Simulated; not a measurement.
**MgZn3Te4: a trial structure relaxed**

Aim: relax a trial structure of MgZn3Te4 and see where it ends.

Method: DFT PBE, scalar-relativistic, plane waves, PAW.

## 1. Starting point

The structure is trigonal, space group P-3m1 (No. 164). Conventional cell: a = 4.134 Å, b = 4.134 Å, c = 13.462 Å, α = 90.00°, β = 90.00°, γ = 120.00°. Mg (site symmetry -3m) is surrounded by 6 Te at 2.92 Å. Zn (site symmetry -3m) is surrounded by 6 Te at 2.92 Å. Around Zn (site symmetry 3m) lie 6 Te at 2.92 Å. Te (site symmetry 3m) is surrounded by 6 Zn at 2.92 Å. Te (site symmetry 3m) has 3 Mg at 2.92 Å and 3 Zn at 2.92 Å as nearest neighbours.

Coordinates:

```
Mg Zn Te
1.0
     4.13393    0.00000    0.00000
    -2.06696    3.58008    0.00000
     0.00000    0.00000   13.46250
Mg Zn Te
1 3 4
Cartesian
  0.0000 0.0000 6.7312
  0.0000 0.0000 0.0000
  0.0000 0.0000 10.0969
  0.0000 0.0000 3.3656
  0.0000 2.3867 11.7797
  0.0000 2.3867 5.0484
  2.0670 1.1934 1.6828
  2.0670 1.1934 8.4141
```

The start is an ordering of an alloy on its end members' structure types: elements ordered on the sites of the MgTe type, Zn/Mg on Mg (P-3m1, No. 164).

## 2. The guess as it stands, on a coarse mesh

Contents of input.yaml:

```yaml
crystal:
  lattice:
    - [4.13392591, 0.0, 0.0]
    - [-2.06696295, 3.58008485, 0.0]
    - [0.0, 0.0, 13.46249616]
  atoms:
    - { symbol: Mg, position: [0.0, 0.0, 0.5] }
    - { symbol: Zn, position: [0.0, 0.0, 0.0] }
    - { symbol: Zn, position: [0.0, 0.0, 0.75] }
    - { symbol: Zn, position: [0.0, 0.0, 0.25] }
    - { symbol: Te, position: [0.33333333, 0.66666667, 0.875] }
    - { symbol: Te, position: [0.33333333, 0.66666667, 0.375] }
    - { symbol: Te, position: [0.66666667, 0.33333333, 0.125] }
    - { symbol: Te, position: [0.66666667, 0.33333333, 0.625] }
basis:
  ecutwfc: 420
kpoints:
  mp_grid: { grid: [6, 6, 2] }
hamiltonian:
  xc: pbe
scf:
  occupations: { method: gaussian, width: 0.1 }
  lower_state_search: "off"
output:
  forces: true
  stress: true
  eigenvalues: true
```

Started as:

```
$ dft run input.yaml --threads 1 --pin off --max-ram 2560MiB --backend cpu --events-out ev --progress --plain --runs-dir out
```

What it wrote (excerpt; [...] marks lines left out):

```text
[...]
SCF converged after 11 iterations
Free energy (F): -39803.132728 eV
[...]
E sigma→0 (E₀):  -39803.129046 eV
Entropy (-TS):   -0.007362 eV (-0.920 meV/atom)
Fermi energy:    8.819687 eV
[...]
--- Forces (eV/Å), atoms counted from 1 ---
  atom   1  Mg    -0.00000000    -0.00000000     0.00000000
  atom   2  Zn     0.00000000     0.00000000     0.00000000
  atom   3  Zn    -0.00000000     0.00000000     0.02380215
  atom   4  Zn     0.00000000    -0.00000000    -0.02380215
  atom   5  Te    -0.00000000     0.00000000    -0.02663612
  atom   6  Te    -0.00000000     0.00000000    -0.41866876
  atom   7  Te     0.00000000    -0.00000000     0.02663612
  atom   8  Te     0.00000000    -0.00000000     0.41866876
[...]
--- Stress (GPa, compression-positive) ---
        0.168238       0.000000       0.000000
        0.000000       0.168238      -0.000000
        0.000000      -0.000000      -0.280868
  P = ⅓ Tr σ = 0.0185 GPa (0.185 kbar)
--- Band table (eV; the first three rows and the last of 14) ---
[...]
```

Run time: 6 s. Hardware: 1 thread of Intel Xeon 6975P-C (Granite Rapids), shared host; peak memory 0.57 GiB.

From the probe: pressure 0.0 GPa, largest force 0.42 eV/Å, gap on this mesh none (metal). A guess like this is first relaxed loosely on the coarse mesh.

## 3. Coarse relaxation

Edit input.yaml of step 2 so:

```diff
@@ -27 +27,6 @@
   eigenvalues: true
+relax:
+  adjacent_minimum: "off"
+  f_tol: 0.04
+  max_steps: 70
+  cell: { stress_tol: 0.4 }
```

Started as:

```
$ dft run input.yaml --threads 1 --pin off --max-ram 2560MiB --backend cpu --events-out ev --progress --plain --runs-dir out
```

What it wrote (excerpt; [...] marks lines left out):

```text
Warning: RAYON_NUM_THREADS=1 ignored (pool sized by the plan → 1); use --threads N
[...]
Pseudopotentials: kind: paw
Pseudopotential: Mg, paw, valence charge 10, recommended cutoff 420 eV (normal), Mg.paw
Pseudopotential: Zn, paw, valence charge 12, recommended cutoff 420 eV (normal), Zn.paw
Pseudopotential: Te, paw, valence charge 16, recommended cutoff 420 eV (normal), Te.paw
Functional definition: PBE
[...]
Crystal: 8 atoms, lattice volume = 199.242 Å³
Basis set: ecut = 420 eV, 3861 PW (Γ), exchange–correlation on 60×60×180 points (8 copies of the dense FFT grid, shifted against one another)
Bands: 66, of which v1, the nominal top of the filled ones, is band 55 counted from 1 (54 counted from 0)
Symmetry: 12 space group operations
Space group: P-3m1 (ITA 164), of the structure as read, at distance tolerance 5.8e-5 Å
k-points: 14 of 72
[...]
  cell:  # Å, volume = 199.4601 Å³
    - [4.1430049556856225, -2.893091067435527e-9, -8.366170258643898e-20]
    - [-2.0715024753373203, 3.5879475410751174, 1.673234057257865e-19]
    - [-2.7245175018139767e-19, 4.7190027676541365e-19, 13.418205269470393]
  atoms:
    - { symbol: Mg, position: [-1.6089770489985327e-35, -1.2037062152420224e-35, 0.4999999999999999] }
    - { symbol: Zn, position: [-4.7419621148383637e-35, -2.689782540894172e-35, -3.622271631530685e-71] }
    - { symbol: Zn, position: [-9.131484165638307e-28, -4.14511477661672e-19, 0.7534394157890875] }
    - { symbol: Zn, position: [9.131483964213518e-28, 4.1451147766167197e-19, 0.24656058421091237] }
    - { symbol: Te, position: [0.3333333333333333, 0.6666666666666666, 0.876609480644433] }
    - { symbol: Te, position: [0.3333333333333333, 0.6666666666666666, 0.3682861428395675] }
    - { symbol: Te, position: [0.6666666666666664, 0.33333333333333326, 0.1233905193555666] }
    - { symbol: Te, position: [0.6666666666666664, 0.33333333333333326, 0.6317138571604323] }
```

It took 25 s on 1 thread of Intel Xeon 6975P-C (Granite Rapids), shared host; peak memory 0.6 GiB.

Relaxation path:

```
step  E - E(step 1) (eV/cell)  largest force component (eV/Å)  pressure (GPa)  volume (Å³)
   1                   0.0000                          0.4187            0.02       199.24
   2                   0.0060                          0.4167            0.04       199.49
   3                  -0.0377                          0.0068           -0.07       199.46
   4                  -0.0379                          0.0068           -0.07       199.46
```

Step 1 is the start. Step 4 repeats the geometry before it on a plane-wave basis chosen anew for that cell, so its energy need not be comparable with the rows above. Step 2 was tried and not accepted.

|  | before | after | change |
| --- | --- | --- | --- |
| a (Å) | 4.134 | 4.143 | +0.2 % |
| b (Å) | 4.134 | 4.143 | +0.2 % |
| c (Å) | 13.462 | 13.418 | -0.3 % |
| volume (Å³/atom) | 24.91 | 24.93 | +0.1 % |
| shortest distance (Å) | 2.920 | 2.896 | -0.8 % |
| space group (0.01 Å) | P-3m1 | P-3m1 | same |

Forces and stress were held to the start's 12 operations: a distortion of lower symmetry was not tested.

## 4. Final relaxation

The end of the coarse run is made exact in the group found at a tolerance of 0.06 Å and reduced to its primitive cell.

Contents of input.yaml:

```yaml
crystal:
  lattice:
    - [4.1430049557, 0.0, 0.0]
    - [-2.0715024778, 3.5879475396, 0.0]
    - [0.0, 0.0, 13.4182052695]
  atoms:
    - { symbol: Mg, position: [0.0, 0.0, 0.5] }
    - { symbol: Zn, position: [0.0, 0.0, 0.0] }
    - { symbol: Zn, position: [0.0, 0.0, 0.7534394158] }
    - { symbol: Zn, position: [0.0, 0.0, 0.2465605842] }
    - { symbol: Te, position: [0.3333333333, 0.6666666667, 0.8766094806] }
    - { symbol: Te, position: [0.3333333333, 0.6666666667, 0.3682861428] }
    - { symbol: Te, position: [0.6666666667, 0.3333333333, 0.1233905194] }
    - { symbol: Te, position: [0.6666666667, 0.3333333333, 0.6317138572] }
basis:
  ecutwfc: 420
kpoints:
  mp_grid: { grid: [12, 12, 4] }
hamiltonian:
  xc: pbe
scf:
  occupations: { method: gaussian, width: 0.1 }
output:
  forces: true
  stress: true
  eigenvalues: true
  write_density: true
  write_potential: true
  elf: true
  volumetric_format: npy
relax:
  adjacent_minimum: "off"
  f_tol: 0.01
  max_steps: 80
  cell: { stress_tol: 0.05 }
```

Started as:

```
$ dft run input.yaml --threads 1 --pin off --max-ram 2560MiB --backend cpu --events-out ev --progress --plain --runs-dir out
```

What it wrote (excerpt; [...] marks lines left out):

```text
Warning: RAYON_NUM_THREADS=1 ignored (pool sized by the plan → 1); use --threads N
[...]
Pseudopotentials: kind: paw
Pseudopotential: Mg, paw, valence charge 10, recommended cutoff 420 eV (normal), Mg.paw
Pseudopotential: Zn, paw, valence charge 12, recommended cutoff 420 eV (normal), Zn.paw
Pseudopotential: Te, paw, valence charge 16, recommended cutoff 420 eV (normal), Te.paw
Functional definition: PBE
[...]
Crystal: 8 atoms, lattice volume = 199.460 Å³
Basis set: ecut = 420 eV, 3861 PW (Γ), exchange–correlation on 60×60×180 points (8 copies of the dense FFT grid, shifted against one another)
Bands: 66, of which v1, the nominal top of the filled ones, is band 55 counted from 1 (54 counted from 0)
Symmetry: 12 space group operations
Space group: P-3m1 (ITA 164), of the structure as read, at distance tolerance 5.8e-5 Å
k-points: 69 of 576
[...]
  cell:  # Å, volume = 198.8446 Å³
    - [4.128734593085173, -2.8768025670668947e-11, 9.902992190675297e-20]
    - [-2.0643672965176725, 3.575589043109751, -3.8879710752317324e-33]
    - [3.2073430618327027e-19, 1.851760380102672e-19, 13.46942732398455]
  atoms:
    - { symbol: Mg, position: [-1.2037062152420224e-35, -3.3101920919155616e-35, 0.5000000000000001] }
    - { symbol: Zn, position: [-9.604357625071851e-36, 1.5656013944042343e-35, -3.232033347857422e-20] }
    - { symbol: Zn, position: [-1.9324700483350901e-19, -9.662350241675437e-20, 0.7527412710864804] }
    - { symbol: Zn, position: [1.9324700483350906e-19, 9.662350241675433e-20, 0.24725872891351963] }
    - { symbol: Te, position: [0.3333333333333333, 0.6666666666666667, 0.8765468968680283] }
    - { symbol: Te, position: [0.3333333333333333, 0.6666666666666667, 0.36855896154492396] }
    - { symbol: Te, position: [0.6666666666666667, 0.3333333333333333, 0.12345310313197166] }
    - { symbol: Te, position: [0.6666666666666667, 0.3333333333333333, 0.6314410384550762] }
```

It took 1.9 min on 1 thread of Intel Xeon 6975P-C (Granite Rapids), shared host; peak memory 0.94 GiB.

The steps of the relaxation:

| step | E - E(step 1) (eV/cell) | largest force component (eV/Å) | pressure (GPa) | volume (Å³) |
| --- | --- | --- | --- | --- |
| 1 | 0.0000 | 0.0229 | -0.11 | 199.46 |
| 2 | -0.0014 | 0.0384 | 0.07 | 198.65 |
| 3 | -0.0017 | 0.0064 | 0.02 | 198.84 |
| 4 | -0.0016 | 0.0064 | 0.02 | 198.84 |

Step 1 is the start. Step 4 repeats the geometry before it on a plane-wave basis chosen anew for that cell, so its energy need not be comparable with the rows above.

|  | before | after | change |
| --- | --- | --- | --- |
| a (Å) | 4.143 | 4.129 | -0.3 % |
| b (Å) | 4.143 | 4.129 | -0.3 % |
| c (Å) | 13.418 | 13.469 | +0.4 % |
| volume (Å³/atom) | 24.93 | 24.86 | -0.3 % |
| shortest distance (Å) | 2.896 | 2.890 | -0.2 % |
| space group (0.01 Å) | P-3m1 | P-3m1 | same |

The run keeps the 12 symmetry operations of the start, so it could not have lowered the symmetry.

Density in a lattice plane of the grid's cell (edges 4.13 and 13.47 Å, at 0.000 of the third edge), which holds Mg and Zn.

Ten even steps from '0' (0.07 e/Å³) to '9' (46.03 e/Å³):
```
00000000
00000000
00000000
00000000
91000001
00000000
00000000
00000000
00000000
61000001
00000000
00000000
00000000
00000000
91000001
00000000
00000000
00000000
00000000
91000001
```
Columns run along the first of these edges and rows up along the second, over one cell in 8 and 20 even steps from the bottom left corner. Atoms in the plane (fractional): Mg at (1.00, 0.50), Zn at (1.00, 1.00), Zn at (1.00, 0.75), Zn at (0.00, 0.25).

ELF in the same plane.

Ten even steps from '0' (0.00) to '9' (0.66):
```
12356532
22699962
22699962
12356532
00221220
12367632
23699963
13799973
31377731
25022205
31377731
13799973
23699963
12367632
00221220
12356532
22699962
22699962
12356532
00221220
```
Columns run along the first of these edges and rows up along the second, over one cell in 8 and 20 even steps from the bottom left corner. Atoms in the plane (fractional): Mg at (1.00, 0.50), Zn at (1.00, 1.00), Zn at (1.00, 0.75), Zn at (0.00, 0.25).

Both are smooth fields of the valence electrons: close to the nuclei they are not physical.

Outside the cores ELF peaks at 0.77 on the Te–Mg line, 1.4 Å from Te; 0.68 on the Te–Zn line, 1.3 Å from Te; 0.62 beside Te, off the lines to its neighbours, 1.3 Å from Te.

## 5. A further run, with the input changed

Contents of input.yaml:

```yaml
crystal:
  lattice:
    - [4.1287345931, 0.0, 0.0]
    - [-2.0643672965, 3.5755890431, 0.0]
    - [0.0, 0.0, 13.469427324]
  atoms:
    - { symbol: Mg, position: [0.0, 0.0, 0.5] }
    - { symbol: Zn, position: [0.0, 0.0, 0.0] }
    - { symbol: Zn, position: [0.0, 0.0, 0.7527412711] }
    - { symbol: Zn, position: [0.0, 0.0, 0.2472587289] }
    - { symbol: Te, position: [0.3333333333, 0.6666666667, 0.8765468969] }
    - { symbol: Te, position: [0.3333333333, 0.6666666667, 0.3685589615] }
    - { symbol: Te, position: [0.6666666667, 0.3333333333, 0.1234531031] }
    - { symbol: Te, position: [0.6666666667, 0.3333333333, 0.6314410385] }
basis:
  ecutwfc: 420
kpoints:
  mp_grid: { grid: [12, 12, 4] }
hamiltonian:
  xc: pbe
scf:
  occupations: { method: tetrahedron }
  convergence: { dr2_threshold: 0.0001 }
output:
  forces: true
  eigenvalues: true
  stress: true
```

Started as:

```
$ dft run input.yaml --threads 1 --pin off --max-ram 2560MiB --backend cpu --events-out ev --progress --plain --runs-dir out
```

What it wrote (excerpt; [...] marks lines left out):

```text
Warning: output.forces, output.stress, relax.cell or npt_langevin: where a Kohn–Sham band that disperses or a degenerate level is filled in part under the method tetrahedron, the forces or the stress that this run publishes need not agree with its energy (scf.occupations.method in the [...]
Warning: scf.convergence.dr2_threshold = 1e-4 eV is looser than this run's default, which is 1e-7 eV or tighter. The error in the forces grows as the threshold's square root, so leave the key out unless less accurate forces are enough
Warning: output.stress: scf.convergence.dr2_threshold = 1e-4 eV is looser than the 8e-10 eV advised for a printed stress (1e-10 eV for each atom of the cell: 8). What an SCF threshold leaves in a stress goes as its square root, and in the free energy as the threshold itself, and one [...]
Warning: RAYON_NUM_THREADS=1 ignored (pool sized by the plan → 1); use --threads N
[...]
Pseudopotentials: kind: paw
Pseudopotential: Mg, paw, valence charge 10, recommended cutoff 420 eV (normal), Mg.paw
Pseudopotential: Zn, paw, valence charge 12, recommended cutoff 420 eV (normal), Zn.paw
Pseudopotential: Te, paw, valence charge 16, recommended cutoff 420 eV (normal), Te.paw
Functional definition: PBE
[...]
Crystal: 8 atoms, lattice volume = 198.845 Å³
[...]
SCF iter   5: F=-39803.196092 eV  HF=-39803.196120 eV  |F-HF|=2.77e-5  |Δ(HF+E_count)|=   2.68e-5  Δρ=1.27e-4  dr2=6.09e-5  ethr=9.09e-8  ⟨swp⟩=6.2  Hψ=21568  notcnv=0
[...]
SCF converged after 5 iterations
Stability not checked: this state was not tested for a lower state beside it, because cold or Methfessel-Paxton smearing, or corrected tetrahedra, fill the levels in a way that the test cannot read (fill_not_monotonic; see scf.lower_state_search)
Free energy (F): -39803.196092 eV
[...]
E sigma→0 (E₀):  -39803.196092 eV
Entropy (-TS):   -0.000027 eV (-0.003 meV/atom)
Fermi energy:    8.752133 eV
[...]
--- Forces (eV/Å), atoms counted from 1 ---
  atom   1  Mg     0.00000000     0.00000000     0.00000000
  atom   2  Zn     0.00000000     0.00000000     0.00000000
  atom   3  Zn    -0.00000000    -0.00000000    -0.00337895
  atom   4  Zn     0.00000000     0.00000000     0.00337895
  atom   5  Te    -0.00000000     0.00000000     0.00891886
  atom   6  Te    -0.00000000    -0.00000000    -0.00574640
  atom   7  Te     0.00000000    -0.00000000    -0.00891886
  atom   8  Te     0.00000000     0.00000000     0.00574640
[...]
--- Stress (GPa, compression-positive) ---
        0.049971      -0.000000      -0.000000
        0.000000       0.049971       0.000000
        0.000000       0.000000      -0.009821
  P = ⅓ Tr σ = 0.0300 GPa (0.300 kbar)
--- Band table (eV; the first three rows and the last of 69) ---
[...]
```

Run time: 19 s. Hardware: 1 thread of Intel Xeon 6975P-C (Granite Rapids), shared host; peak memory 0.9 GiB.

## 6. Checking the result

The run converged and reported no error, with warnings (band table not solved further, force scf threshold loose, stress scf threshold loose). Its log warns: «output.forces, output.stress, relax.cell or npt_langevin: where a Kohn–Sham band that disperses or a degenerate level is filled in part under the method tetrahedron ...»

Look at the input: scf.convergence.dr2_threshold is 0.0001. The tolerance lets an unconverged density pass as converged.

The way back: delete scf.convergence.dr2_threshold (the default then holds).

```tsv
run	ending	energy change	pressure (GPa)	gap (eV)	force (eV/Å)	cycles	time
step 4	converged	0	0.0	0.00	0.01	-	1.9 min
altered	converged	+0.4 meV/atom (σ→0)	0.0	0.00	0.01	5	19 s
```

Changing the smearing and convergence setting leaves the energy as it was (+0.4 meV/atom).

## 7. Results

| quantity | value |
| --- | --- |
| symmetry at the end (tolerance 0.05 Å) | space group P-3m1 (No. 164) |
| conventional cell | a = 4.129 Å, b = 4.129 Å, c = 13.469 Å, α = 90.00°, β = 90.00°, γ = 120.00° |
| volume | 24.86 Å³/atom |
| energy over the elements | -0.31 eV/atom |
| gap on the mesh | none (metal) |

In words: The space group P-3m1 (No. 164) is kept, at nearly the size of the first guess. It lies below the elements, which doesn't yet make it stable: competing phases were not computed in this session. No finished test with a distortion of lower symmetry is shown, so the end may be a saddle point. The runs treat Te without spin-orbit coupling.
